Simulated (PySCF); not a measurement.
**RbCl (SMILES [Cl][Rb]): HF/3-21G**

What is the energy change on altering one bond length of RbCl at HF/3-21G? Input form: a Python script.

The results are computed with PySCF 2.14.0.

8 further runs of the same task are left out: 2 that didn't finish, 6 set aside as unsound or not needed.

## (1) Starting point

RbCl: 2 atoms, total charge 0, spin state singlet. As SMILES, `[Cl][Rb]`. The coordinates come from a PBE0-D4/def2-TZVP relaxation.

Bond lengths: Cl1–Rb2 2.844 Å.

## (2) The energy at HF/3-21G

File start.xyz:

```xyz
2
ClRb
Cl     0.000000     0.000000    -0.064480
Rb     0.000000     0.000000     2.779300
```

File input.py:

```python
# RbCl
from pyscf import gto, scf

mol = gto.Mole()
mol.atom = 'start.xyz'
mol.max_memory = 1860
mol.basis = '3-21g'
mol.verbose = 3
mol.build()

mf = scf.RHF(mol)
mf.conv_tol = 1e-10
mf.kernel()
if not mf.converged:
    mf = mf.newton().run(mf.mo_coeff, mf.mo_occ)

e_tot = mf.e_tot
print(f'total energy: {e_tot:.8f} hartree')
```

Command:

```
OMP_NUM_THREADS=1 python input.py
```

Log:

```text
converged SCF energy = -3382.08992482085
total energy: -3382.08992482 hartree
```

Run time: 0.68 s. Hardware: 1 thread of Arm Neoverse V1, shared host; peak memory 0.12 GiB.

## (3) The distorted shape, same level

File job.py:

```python
from pyscf import gto

system = gto.M(
    atom=[
    ('Cl', (0.000000, 0.000000, -3.477000)),
    ('Rb', (-0.000000, -0.000000, 2.779300)),
],
    charge=0,
    verbose=3,
    basis='3-21g',
    max_memory=1860,
)

mf = system.RHF()
mf.conv_tol = 1e-10
mf.kernel()
if not mf.converged:
    mf = mf.newton().run(mf.mo_coeff, mf.mo_occ)

etot = mf.e_tot
print('Final energy', etot)
```

Command:

```
OMP_NUM_THREADS=1 python job.py
```

Log:

```text
converged SCF energy = -3382.00827132321
Final energy -3382.0082713232077
```

Wall time 1.2 s (1 thread of Arm Neoverse V1, shared host); peak memory 0.12 GiB.

## (4) Outcome

Level: HF/3-21G.

| quantity | value |
| --- | --- |
| first shape: total energy | -3382.08992 Eh |
| first shape: dipole moment | 12.87 D |
| first shape: HOMO energy | -8.31 eV |
| first shape: LUMO energy | -0.45 eV |
| first shape: HOMO–LUMO gap | 7.86 eV |
| distorted shape: total energy | -3382.00827 Eh |
| distorted shape: dipole moment | 29.38 D |
| distorted shape: HOMO energy | -5.61 eV |
| distorted shape: LUMO energy | -1.63 eV |
| distorted shape: HOMO–LUMO gap | 3.98 eV |
| energy change with the Cl1–Rb2 bond stretched from 2.844 to 6.256 Å | 2.222 eV |

**Reading.** With the Cl1–Rb2 bond stretched from 2.844 to 6.256 Å the energy rises by 2.22 eV (214 kJ/mol). The first shape isn't relaxed at this level, so the change isn't measured from a minimum. Relativity is left out (first shape) although the molecule holds a heavy atom. Relativity is left out (distorted shape) although the molecule holds a heavy atom.
